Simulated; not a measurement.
# ScGa2S3: a trial structure relaxed, part 4 of 4

Aim: relax ScGa2S3 from this start, CsAu3S2 type (P-3m1, No. 164), and see where it ends.

DFT PBE, scalar-relativistic, plane waves, PAW. Earlier steps stand in the parts before.

### 5 The relaxation

input.yaml reads:

```yaml
crystal:
  lattice:
    - [6.558144103, 0.0, 0.0]
    - [-3.2790720515, 5.6795193949, 0.0]
    - [0.0, 0.0, 3.2984230825]
  atoms:
    - { symbol: Sc, position: [0.0, 0.0, 0.5] }
    - { symbol: Ga, position: [0.6666666667, 0.3333333333, 0.5] }
    - { symbol: Ga, position: [0.3333333333, 0.6666666667, 0.5] }
    - { symbol: S, position: [0.5, 0.0, 0.0] }
    - { symbol: S, position: [0.0, 0.5, 0.0] }
    - { symbol: S, position: [0.5, 0.5, 0.0] }
basis:
  ecutwfc: 420
kpoints:
  mp_grid: { grid: [6, 6, 12] }
hamiltonian:
  xc: pbe
scf:
  occupations: { method: gaussian, width: 0.1 }
output:
  forces: true
  stress: true
  eigenvalues: true
relax:
  adjacent_minimum: "off"
  f_tol: 0.01
  max_steps: 80
  cell: { stress_tol: 0.05 }
```

Run with:

```bash
$ dft run input.yaml --threads 1 --pin off --max-ram 2560MiB --backend cpu --events-out ev --progress --plain --runs-dir out
```

Output:

```text
Warning: RAYON_NUM_THREADS=1 ignored (pool sized by the plan → 1); use --threads N
Engine: dft, x86_64-unknown-linux-gnu
Pseudopotentials: kind: paw
Pseudopotential: Sc, paw, valence charge 11, recommended cutoff 420 eV (normal), Sc.paw
Pseudopotential: Ga, paw, valence charge 13, recommended cutoff 420 eV (normal), Ga.paw
Pseudopotential: S, paw, valence charge 6, recommended cutoff 420 eV (normal), S.paw
Functional definition: PBE
  parameter kappa = 0.804
  parameter beta = 0.06672455060314922
  exchange = pbe_x(kappa = kappa, mu = beta*pi^2/3)
  correlation = pbe_c(beta = beta)
Crystal: 6 atoms, lattice volume = 122.857 Å³
Basis set: ecut = 420 eV, 2387 PW (Γ), exchange–correlation on 90×90×48 points (8 copies of the dense FFT grid, shifted against one another)
Bands: 34, of which v1, the nominal top of the filled ones, is band 28 counted from 1 (27 counted from 0)
Symmetry: 24 space group operations
Space group: P6/mmm (ITA 191), of the structure as read, at distance tolerance 5.0e-5 Å
k-points: 49 of 432
Non-local potential: Sc, projectors of the file, l = 0: 3, l = 1: 2, l = 2: 3, l = 3: 1
Non-local potential: Ga, projectors of the file, l = 0: 2, l = 1: 2, l = 2: 3, l = 3: 1
Non-local potential: S, projectors of the file, l = 0: 2, l = 1: 2, l = 2: 2
PAW form: soft (Blöchl's): semilocal exchange-correlation on the pseudo side does not see the compensation charge
PAW one-centre angular grid: Sc, 590 points (default); XC on 64 Gauss nodes
PAW one-centre angular grid: Ga, 590 points (default); XC on 64 Gauss nodes
PAW one-centre angular grid: S, 110 points (default); XC on 64 Gauss nodes
Initial density: superposition of atomic densities (neutral atoms: chi_scale 0, normalization atom), corrected by the library's trained network
Initial wavefunctions: pseudopotential atomic-orbital guess
Functional: x = pbe(κ = 0.804, μ = 0.2195149727645171), c = pbe(β = 0.06672455060314922)
SCF iter   1: F=—  HF=-12408.733421 eV  |F-HF|=—  |Δ(HF+E_count)|=         —  Δρ=4.14e-3  dr2=3.42e-2  ethr=1.77e-3  ⟨swp⟩=5.7  Hψ=7132  notcnv=0
preconditioner: auto → Kerker (q_TF=auto, 2.386 Å⁻¹)  [metal: Δε(μ)=0.026 eV  Ē_g=10.821 eV  σ=0.100 eV  W_gap=0.15  n_scr=32 (ndim 8)  ℏωp=23.0 eV  f_vac=0.000  D(μ)=4.34/eV (n_scr^D=32)]
SCF iter   2: F=—  HF=-12408.731500 eV  |F-HF|=—  |Δ(HF+E_count)|=   1.92e-3  Δρ=2.66e-3  dr2=1.65e-2  ethr=6.22e-5  ⟨swp⟩=1.0  Hψ=2059  notcnv=0
SCF iter   3: F=—  HF=-12408.730889 eV  |F-HF|=—  |Δ(HF+E_count)|=   6.11e-4  Δρ=5.12e-4  dr2=2.75e-4  ethr=3.01e-5  ⟨swp⟩=1.9  Hψ=1695  notcnv=0
SCF iter   4: F=—  HF=-12408.730947 eV  |F-HF|=—  |Δ(HF+E_count)|=   5.76e-5  Δρ=1.98e-4  dr2=7.32e-5  ethr=4.99e-7  ⟨swp⟩=2.0  Hψ=2509  notcnv=0
SCF iter   5: F=—  HF=-12408.731102 eV  |F-HF|=—  |Δ(HF+E_count)|=   1.55e-4  Δρ=9.52e-5  dr2=1.64e-5  ethr=1.33e-7  ⟨swp⟩=1.8  Hψ=1729  notcnv=0
SCF iter   6: F=—  HF=-12408.731108 eV  |F-HF|=—  |Δ(HF+E_count)|=   5.65e-6  Δρ=3.92e-5  dr2=1.68e-6  ethr=2.98e-8  ⟨swp⟩=2.1  Hψ=2862  notcnv=0
SCF iter   7: F=—  HF=-12408.731107 eV  |F-HF|=—  |Δ(HF+E_count)|=   5.42e-7  Δρ=8.55e-6  dr2=1.15e-7  ethr=3.05e-9  ⟨swp⟩=2.0  Hψ=2785  notcnv=0
SCF iter   8: F=-12408.731107 eV  HF=-12408.731107 eV  |F-HF|=1.54e-9  |Δ(HF+E_count)|=   5.45e-8  Δρ=2.32e-6  dr2=9.01e-9  ethr=1.82e-10  ⟨swp⟩=5.5  Hψ=5436  notcnv=0
the search or the solves at the SCF's close seem to have found levels that the self-consistency loop had missed (the run counts 1). By its estimate they hold under 1e-12 electrons; where the run keeps them, the occupations were computed again with them
SCF 1 converged in 8 iterations: F = -12408.731107 eV  dr2 = 9.01e-9
relax step   1: F+E_penalty+E_count = -12408.73110717 eV  Δ(F+E_penalty+E_count) = +0.000e0 eV  max|allowed force component| = 1.002e-17 eV/Å  Δτ_max = 0.0000 Å  P = -0.126 GPa  Ω = 122.857 Å³  (8 SCF iters, dr2 threshold 1.00e-7 eV, accepted)
Crystal: 6 atoms, lattice volume = 122.617 Å³
Basis set: ecut = 420 eV, 2399 PW (Γ), exchange–correlation on 90×90×48 points (8 copies of the dense FFT grid, shifted against one another)
Initial density: handed on by an earlier stage of this run
Initial wavefunctions: those handed on with the density
iter 1 solved again at ethr=2.25e-7 eV; its pass at ethr=3.10e-3 eV (dr2=1.24e-4 eV) is discarded
SCF iter   1: F=—  HF=-12408.731115 eV  |F-HF|=—  |Δ(HF+E_count)|=         —  Δρ=2.74e-4  dr2=1.34e-4  ethr=2.25e-7  ⟨swp⟩=2.1  Hψ=7699  notcnv=0
preconditioner: auto → Kerker (q_TF=auto, 2.387 Å⁻¹)  [metal: Δε(μ)=0.014 eV  Ē_g=10.775 eV  σ=0.100 eV  W_gap=0.08  n_scr=32 (ndim 8)  ℏωp=23.0 eV  f_vac=0.000  D(μ)=4.79/eV (n_scr^D=32)]
SCF iter   2: F=—  HF=-12408.731104 eV  |F-HF|=—  |Δ(HF+E_count)|=   1.04e-5  Δρ=1.62e-4  dr2=5.15e-5  ethr=2.25e-7  ⟨swp⟩=1.0  Hψ=1666  notcnv=0
SCF iter   3: F=—  HF=-12408.731228 eV  |F-HF|=—  |Δ(HF+E_count)|=   1.23e-4  Δρ=2.08e-5  dr2=8.35e-7  ethr=9.37e-8  ⟨swp⟩=1.8  Hψ=1706  notcnv=0
iter 4 did not close the SCF: its close was put off for the readings that it lacked (scf_convergence_deferred on its scf_iter line)
SCF iter   4: F=-12408.731228 eV  HF=-12408.731228 eV  |F-HF|=7.04e-8  |Δ(HF+E_count)|=   3.74e-8  Δρ=8.60e-6  dr2=8.18e-8  ethr=1.52e-9  ⟨swp⟩=2.0  Hψ=2746  notcnv=0
iter 5 did not close the SCF: its close was put off for the readings that it lacked (scf_convergence_deferred on its scf_iter line)
SCF iter   5: F=-12408.731228 eV  HF=-12408.731228 eV  |F-HF|=3.11e-8  |Δ(HF+E_count)|=   1.24e-9  Δρ=5.05e-6  dr2=3.32e-8  ethr=1.49e-10  ⟨swp⟩=2.0  Hψ=2808  notcnv=0
SCF iter   6: F=-12408.731228 eV  HF=-12408.731228 eV  |F-HF|=1.01e-9  |Δ(HF+E_count)|=   1.88e-9  Δρ=1.85e-6  dr2=5.73e-9  ethr=6.03e-11  ⟨swp⟩=2.0  Hψ=5084  notcnv=0
SCF 2 converged in 6 iterations: F = -12408.731228 eV  dr2 = 5.73e-9
relax step   2: F+E_penalty+E_count = -12408.73122758 eV  Δ(F+E_penalty+E_count) = -1.204e-4 eV  max|allowed force component| = 2.776e-17 eV/Å  Δτ_max = 0.0000 Å  P = -0.058 GPa  Ω = 122.617 Å³  energy of the carried Pulay correction = +5.060e-5 eV  (6 SCF iters, dr2 threshold 9.70e-8 eV, accepted)
Crystal: 6 atoms, lattice volume = 122.458 Å³
iter 1 solved again at ethr=3.81e-7 eV; its pass at ethr=3.10e-3 eV (dr2=2.09e-4 eV) is discarded
SCF iter   1: F=—  HF=-12408.731279 eV  |F-HF|=—  |Δ(HF+E_count)|=         —  Δρ=2.49e-4  dr2=2.18e-4  ethr=3.81e-7  ⟨swp⟩=2.0  Hψ=7708  notcnv=0
preconditioner: auto → Kerker (q_TF=auto, 2.388 Å⁻¹)  [metal: Δε(μ)=0.014 eV  Ē_g=10.786 eV  σ=0.100 eV  W_gap=0.08  n_scr=32 (ndim 8)  ℏωp=23.0 eV  f_vac=0.000  D(μ)=4.76/eV (n_scr^D=32)]
SCF iter   2: F=—  HF=-12408.731265 eV  |F-HF|=—  |Δ(HF+E_count)|=   1.43e-5  Δρ=1.34e-4  dr2=7.18e-5  ethr=3.81e-7  ⟨swp⟩=1.0  Hψ=1666  notcnv=0
SCF iter   3: F=—  HF=-12408.731385 eV  |F-HF|=—  |Δ(HF+E_count)|=   1.20e-4  Δρ=2.41e-5  dr2=1.88e-6  ethr=1.31e-7  ⟨swp⟩=1.1  Hψ=1671  notcnv=0
SCF iter   4: F=—  HF=-12408.731385 eV  |F-HF|=—  |Δ(HF+E_count)|=   3.33e-8  Δρ=1.36e-5  dr2=1.91e-7  ethr=3.41e-9  ⟨swp⟩=2.0  Hψ=2327  notcnv=0
iter 5 did not close the SCF: its close was put off for the readings that it lacked (scf_convergence_deferred on its scf_iter line)
SCF iter   5: F=-12408.731385 eV  HF=-12408.731385 eV  |F-HF|=1.35e-8  |Δ(HF+E_count)|=   1.61e-7  Δρ=5.74e-6  dr2=4.01e-8  ethr=3.47e-10  ⟨swp⟩=2.0  Hψ=2768  notcnv=0
SCF iter   6: F=-12408.731385 eV  HF=-12408.731385 eV  |F-HF|=5.64e-10  |Δ(HF+E_count)|=   1.87e-8  Δρ=1.32e-6  dr2=2.08e-9  ethr=7.29e-11  ⟨swp⟩=2.0  Hψ=5109  notcnv=0
SCF 3 converged in 6 iterations: F = -12408.731385 eV  dr2 = 2.08e-9
relax step   3: F+E_penalty+E_count = -12408.73138481 eV  Δ(F+E_penalty+E_count) = -1.572e-4 eV  max|allowed force component| = 3.161e-17 eV/Å  Δτ_max = 0.0000 Å  P = +0.042 GPa  Ω = 122.458 Å³  energy of the carried Pulay correction = +8.104e-5 eV  (6 SCF iters, dr2 threshold 1.62e-7 eV, accepted)
Crystal: 6 atoms, lattice volume = 122.539 Å³
iter 1 solved again at ethr=5.63e-8 eV; its pass at ethr=3.10e-3 eV (dr2=3.09e-5 eV) is discarded
SCF iter   1: F=—  HF=-12408.731251 eV  |F-HF|=—  |Δ(HF+E_count)|=         —  Δρ=8.42e-5  dr2=3.05e-5  ethr=5.63e-8  ⟨swp⟩=1.2  Hψ=6160  notcnv=0
preconditioner: auto → Kerker (q_TF=auto, 2.387 Å⁻¹)  [metal: Δε(μ)=0.007 eV  Ē_g=10.784 eV  σ=0.100 eV  W_gap=0.04  n_scr=32 (ndim 8)  ℏωp=23.0 eV  f_vac=0.000  D(μ)=4.77/eV (n_scr^D=32)]
SCF iter   2: F=—  HF=-12408.731381 eV  |F-HF|=—  |Δ(HF+E_count)|=   1.29e-4  Δρ=4.59e-5  dr2=1.04e-5  ethr=5.54e-8  ⟨swp⟩=1.0  Hψ=1666  notcnv=0
SCF iter   3: F=—  HF=-12408.731381 eV  |F-HF|=—  |Δ(HF+E_count)|=   4.30e-7  Δρ=6.28e-6  dr2=1.51e-7  ethr=1.89e-8  ⟨swp⟩=1.1  Hψ=1670  notcnv=0
iter 4 did not close the SCF: its close was put off for the readings that it lacked (scf_convergence_deferred on its scf_iter line)
SCF iter   4: F=-12408.731381 eV  HF=-12408.731381 eV  |F-HF|=6.31e-9  |Δ(HF+E_count)|=   4.97e-9  Δρ=2.48e-6  dr2=6.05e-9  ethr=2.75e-10  ⟨swp⟩=2.5  Hψ=2798  notcnv=0
iter 5 did not close the SCF: its close was put off for the readings that it lacked (scf_convergence_deferred on its scf_iter line)
SCF iter   5: F=-12408.731381 eV  HF=-12408.731381 eV  |F-HF|=4.89e-9  |Δ(HF+E_count)|=  2.55e-10  Δρ=1.41e-6  dr2=2.00e-9  ethr=1.10e-11  ⟨swp⟩=2.0  Hψ=2806  notcnv=0
SCF iter   6: F=-12408.731381 eV  HF=-12408.731381 eV  |F-HF|=2.18e-11  |Δ(HF+E_count)|=   1.60e-9  Δρ=3.87e-7  dr2=1.88e-10  ethr=3.63e-12  ⟨swp⟩=1.9  Hψ=4892  notcnv=0
SCF 4 converged in 6 iterations: F = -12408.731381 eV  dr2 = 1.88e-10
relax step   4: F+E_penalty+E_count = -12408.73138119 eV  Δ(F+E_penalty+E_count) = +3.614e-6 eV  max|allowed force component| = 1.850e-17 eV/Å  Δτ_max = 0.0000 Å  P = +0.002 GPa  Ω = 122.539 Å³  energy of the carried Pulay correction = +6.494e-5 eV  (6 SCF iters, dr2 threshold 1.13e-8 eV, accepted)
Initial wavefunctions: pseudopotential atomic-orbital guess (no wavefunctions were taken with the density)
iter 1 solved again at ethr=1.21e-7 eV; its pass at ethr=3.10e-3 eV (dr2=6.64e-5 eV) is discarded
SCF iter   1: F=—  HF=-12408.731185 eV  |F-HF|=—  |Δ(HF+E_count)|=         —  Δρ=3.48e-6  dr2=5.64e-9  ethr=1.21e-7  ⟨swp⟩=2.7  Hψ=10733  notcnv=0
eigensolver tolerance schedule: the retry pair's looser diagonalisation over-reported the residual by 11774.03 of it (diagonalisation noise at 0.85 of the residual, at the tolerance the schedule requests for it); recorded, not acted on — ethr = c·dr2/N_el stays at c = 1.0e-1
preconditioner: auto → Kerker (q_TF=auto, 2.387 Å⁻¹)  [metal: Δε(μ)=0.007 eV  Ē_g=10.782 eV  σ=0.100 eV  W_gap=0.04  n_scr=32 (ndim 8)  ℏωp=23.0 eV  f_vac=0.000  D(μ)=4.77/eV (n_scr^D=32)]
SCF iter   2: F=—  HF=-12408.731318 eV  |F-HF|=—  |Δ(HF+E_count)|=   1.33e-4  Δρ=2.56e-6  dr2=3.65e-9  ethr=1.03e-11  ⟨swp⟩=3.0  Hψ=3488  notcnv=0
SCF iter   3: F=—  HF=-12408.731318 eV  |F-HF|=—  |Δ(HF+E_count)|=  4.15e-10  Δρ=8.88e-7  dr2=4.59e-10  ethr=6.64e-12  ⟨swp⟩=2.5  Hψ=2579  notcnv=0
iter 4 did not close the SCF: its close was put off for the readings that it lacked (scf_convergence_deferred on its scf_iter line)
SCF iter   4: F=-12408.731318 eV  HF=-12408.731318 eV  |F-HF|=4.91e-11  |Δ(HF+E_count)|=  1.69e-10  Δρ=1.80e-7  dr2=4.74e-11  ethr=1.00e-12  ⟨swp⟩=2.0  Hψ=2623  notcnv=0
iter 5 did not close the SCF: its close was put off for the readings that it lacked (scf_convergence_deferred on its scf_iter line)
SCF iter   5: F=-12408.731318 eV  HF=-12408.731318 eV  |F-HF|=3.64e-12  |Δ(HF+E_count)|=  7.28e-12  Δρ=8.41e-8  dr2=9.25e-12  ethr=1.00e-12  ⟨swp⟩=1.0  Hψ=1666  notcnv=0
iter 6 did not close the SCF: its close was put off for the readings that it lacked (scf_convergence_deferred on its scf_iter line)
SCF iter   6: F=-12408.731318 eV  HF=-12408.731318 eV  |F-HF|=5.46e-12  |Δ(HF+E_count)|=  5.46e-12  Δρ=2.40e-8  dr2=9.54e-13  ethr=1.00e-12  ⟨swp⟩=1.0  Hψ=1666  notcnv=0
iter 7 did not close the SCF: its close was put off for the readings that it lacked (scf_convergence_deferred on its scf_iter line)
SCF iter   7: F=-12408.731318 eV  HF=-12408.731318 eV  |F-HF|=0.00e0  |Δ(HF+E_count)|=  1.82e-12  Δρ=9.74e-9  dr2=1.43e-13  ethr=1.00e-12  ⟨swp⟩=1.0  Hψ=1666  notcnv=0
SCF iter   8: F=-12408.731318 eV  HF=-12408.731318 eV  |F-HF|=3.64e-12  |Δ(HF+E_count)|=  3.64e-12  Δρ=1.86e-9  dr2=7.48e-15  ethr=1.00e-12  ⟨swp⟩=1.4  Hψ=3578  notcnv=0
SCF 5 converged in 8 iterations: F = -12408.731318 eV  dr2 = 7.48e-15
relax step   5: F+E_penalty+E_count = -12408.73131809 eV  Δ(F+E_penalty+E_count) = +6.310e-5 eV  max|allowed force component| = 1.156e-17 eV/Å  Δτ_max = 0.0000 Å  P = +0.002 GPa  Ω = 122.539 Å³  stress off target by 2.61e-3 GPa  SCF on the basis re-selected at this cell (its energy is not comparable with the rows above)  (8 SCF iters)
basis re-selected at this cell: Δ(F+E_penalty+E_count) = +6.310e-5 eV, ΔP = +0.000 GPa vs the last step (what re-selecting the basis moved, of the pressure what is left beyond the Pulay correction that the steps carried, after the strain that the cell walked since its last selection, with what the two solves' SCF thresholds leave and, on support functions, any second-order correction that the steps lacked; it is no measure of the basis error at this ecutwfc). This SCF's stress stands 2.61e-3 GPa from its target on what of the cell is left free (relax.cell.stress_tol is 5.00e-2 GPa) and its largest allowed force component is 1.16e-17 eV/Å (relax.f_tol is 1.00e-2 eV/Å): within both
SCF converged after 8 iterations
Free energy (F): -12408.731318 eV
Harris-Foulkes:  -12408.731318 eV  (|F-HF|=3.64e-12)
Internal energy: -12408.707481 eV  (E = F + TS)
E sigma→0 (E₀):  -12408.719400 eV
Entropy (-TS):   -0.023837 eV (-3.973 meV/atom)
Fermi energy:    8.551368 eV
--- Per-component energies (eV) ---
  E_band       = -276.211259
  E_kinetic    = 809.366169
  E_local      = -5535.887944  (includes V_loc(G=0)·N_el)
  E_nonlocal   = 1021.649858
  E_hartree    = 2445.538802
  E_xc         = -532.330254
  E_vxc        = -505.534669  (∫ρ·V_xc dr)
  E_paw        = -6735.979814  (= ΣΔE_a)
  E_vpaw       = -956.882045  (= ΣTr[D̂ρ^β])
  E_aug_tail   = -0.000230  (compensation charges beyond the density's cutoff)
  E_ewald      = -3881.064068
  E_smearing   = -0.023837  (= −TS)
  E_closure    = -0.000000  (closes the sum)
  Σ components = -12408.731318   (vs F -12408.731318, Δ=0.00e0)
--- Forces (eV/Å), atoms counted from 1 ---
  atom   1  Sc    -0.00000000     0.00000000     0.00000000
  atom   2  Ga    -0.00000000    -0.00000000     0.00000000
  atom   3  Ga     0.00000000     0.00000000    -0.00000000
  atom   4  S     -0.00000000     0.00000000     0.00000000
  atom   5  S     -0.00000000     0.00000000     0.00000000
  atom   6  S      0.00000000    -0.00000000     0.00000000
  max |Σ_I F_I| component: 1.39e-17 eV/Å
--- Stress (GPa, compression-positive) ---
        0.002609      -0.000000       0.000000
        0.000000       0.002609      -0.000000
       -0.000000      -0.000000       0.000222
  P = ⅓ Tr σ = 0.0018 GPa (0.018 kbar)
--- Band table (eV; the first three rows and the last of 49) ---
  k-point 0: bands = ["-42.8185", "-21.5356", "-21.5356", "-21.0353", "-6.9032", "-6.7908", "-6.7908", "-6.7236", "-6.6716", "-6.6716", "-6.6659", "-6.6659", "-6.6465", "-6.6465", "-6.4163", "-4.5691", "-4.5691", "-0.7666", "3.0898", "3.0898", "5.7610", "6.4777", "6.5891", "6.5891", "6.9555", "7.0380", "7.4538", "7.4538", "8.6102", "8.6102", "8.7226", "9.8375", "9.8375", "11.9525"]
  k-point 1: bands = ["-42.8175", "-21.5345", "-21.5345", "-21.0468", "-6.8641", "-6.7994", "-6.7994", "-6.7132", "-6.6771", "-6.6771", "-6.6652", "-6.6652", "-6.6523", "-6.6523", "-6.3803", "-4.4994", "-4.4994", "-0.6837", "3.1655", "3.1655", "4.7562", "6.6335", "6.6335", "6.6953", "6.9140", "6.9140", "7.0762", "7.7118", "8.7233", "8.7233", "8.8002", "9.7661", "9.7661", "10.5683"]
  k-point 2: bands = ["-42.8147", "-21.5315", "-21.5315", "-21.0783", "-6.8262", "-6.8262", "-6.7743", "-6.6857", "-6.6857", "-6.6848", "-6.6699", "-6.6699", "-6.6614", "-6.6614", "-6.2525", "-4.3039", "-4.3039", "-0.4349", "3.3538", "3.3852", "3.3852", "5.8471", "5.8471", "6.7598", "6.7598", "7.1034", "7.1842", "8.5987", "8.7244", "8.8626", "8.8626", "9.0667", "9.5885", "9.5885"]
  k-point 48: bands = ["-42.8030", "-21.5190", "-21.5190", "-21.2056", "-6.9494", "-6.8637", "-6.8637", "-6.7292", "-6.6942", "-6.6709", "-6.6709", "-6.6411", "-6.5803", "-6.5803", "-4.4138", "-4.4138", "-3.3557", "0.7198", "0.7198", "2.7731", "3.7043", "3.7043", "5.1411", "6.3088", "6.3088", "6.7522", "7.0607", "7.0607", "8.7019", "8.7019", "8.7770", "9.0176", "9.0176", "11.0673"]
--- Relaxed structure (4 steps of the walk, 4 accepted, 1 SCFs on fresh bases) ---
  F+E_penalty+E_count = -12408.73131809 eV   max|allowed force component| = 1.156e-17 eV/Å   (the final SCF, on the basis selected at the relaxed cell)
  cell:  # Å, volume = 122.5391 Å³
    - [6.549012280194567, 1.8631875173026486e-33, 1.2703551254336244e-34]
    - [-3.2745061400972837, 5.671611004344747, -8.703016172707574e-34]
    - [6.389259831569159e-35, -4.6854572098173836e-34, 3.299075608837371]
  atoms:
    - { symbol: Sc, position: [5.8045204024262365e-36, 7.020447613186537e-36, 0.5000000000000001] }
    - { symbol: Ga, position: [0.6666666666666667, 0.33333333333333337, 0.5000000000000001] }
    - { symbol: Ga, position: [0.3333333333333333, 0.6666666666666667, 0.5000000000000001] }
    - { symbol: S, position: [0.5, -1.0287825747625542e-35, 3.801394210250211e-37] }
    - { symbol: S, position: [-4.067943569352245e-69, 0.5, 2.96508748399513e-36] }
    - { symbol: S, position: [0.5, 0.5, 3.801394210250238e-37] }
```

It took 75 s on 1 thread of Intel Xeon at 2.70GHz, shared host; peak memory 0.52 GiB.

Step by step:

| step | E - E(step 1) (eV/cell) | largest force component (eV/Å) | pressure (GPa) | volume (Å³) |
| --- | --- | --- | --- | --- |
| 1 | 0.0000 | 0.0000 | -0.13 | 122.86 |
| 2 | -0.0001 | 0.0000 | -0.06 | 122.62 |
| 3 | -0.0003 | 0.0000 | 0.04 | 122.46 |
| 4 | -0.0003 | 0.0000 | 0.00 | 122.54 |
| 5 | -0.0002 | 0.0000 | 0.00 | 122.54 |

Step 1 is the start. Step 5 repeats the geometry before it on a plane-wave basis chosen anew for that cell, so its energy need not be comparable with the rows above.

|  | before | after | change |
| --- | --- | --- | --- |
| a (Å) | 6.558 | 6.549 | -0.1 % |
| b (Å) | 6.558 | 6.549 | -0.1 % |
| c (Å) | 3.298 | 3.299 | 0.0 % |
| volume (Å³/atom) | 20.48 | 20.42 | -0.3 % |
| shortest distance (Å) | 2.511 | 2.509 | -0.1 % |
| space group (0.01 Å) | P6/mmm | P6/mmm | same |

Forces and stress were held to the start's 24 operations: a distortion of lower symmetry was not tested.

### 6 Results

The summary covers parts 1 to 4. Changes of volume or cell count from the first structure of part 1.

Formation energies count from the elements, computed with the same settings in runs not shown here.

| quantity | value |
| --- | --- |
| cell | a = 6.549 Å, b = 6.549 Å, c = 3.299 Å, α = 90.00°, β = 90.00°, γ = 120.00° |
| space group | P6/mmm (No. 191) |
| volume | 20.42 Å³/atom |
| gap on the mesh | none (metal) |
| formation energy from the elements | -0.115 eV/atom |

The structure ended in another space group than at the start: P-3m1 to P6/mmm. With -0.12 eV/atom it lies under the elements, which doesn't yet make it stable against other compounds of them. The final runs have no spin polarisation, so no magnetic state was tried and one may lie lower.
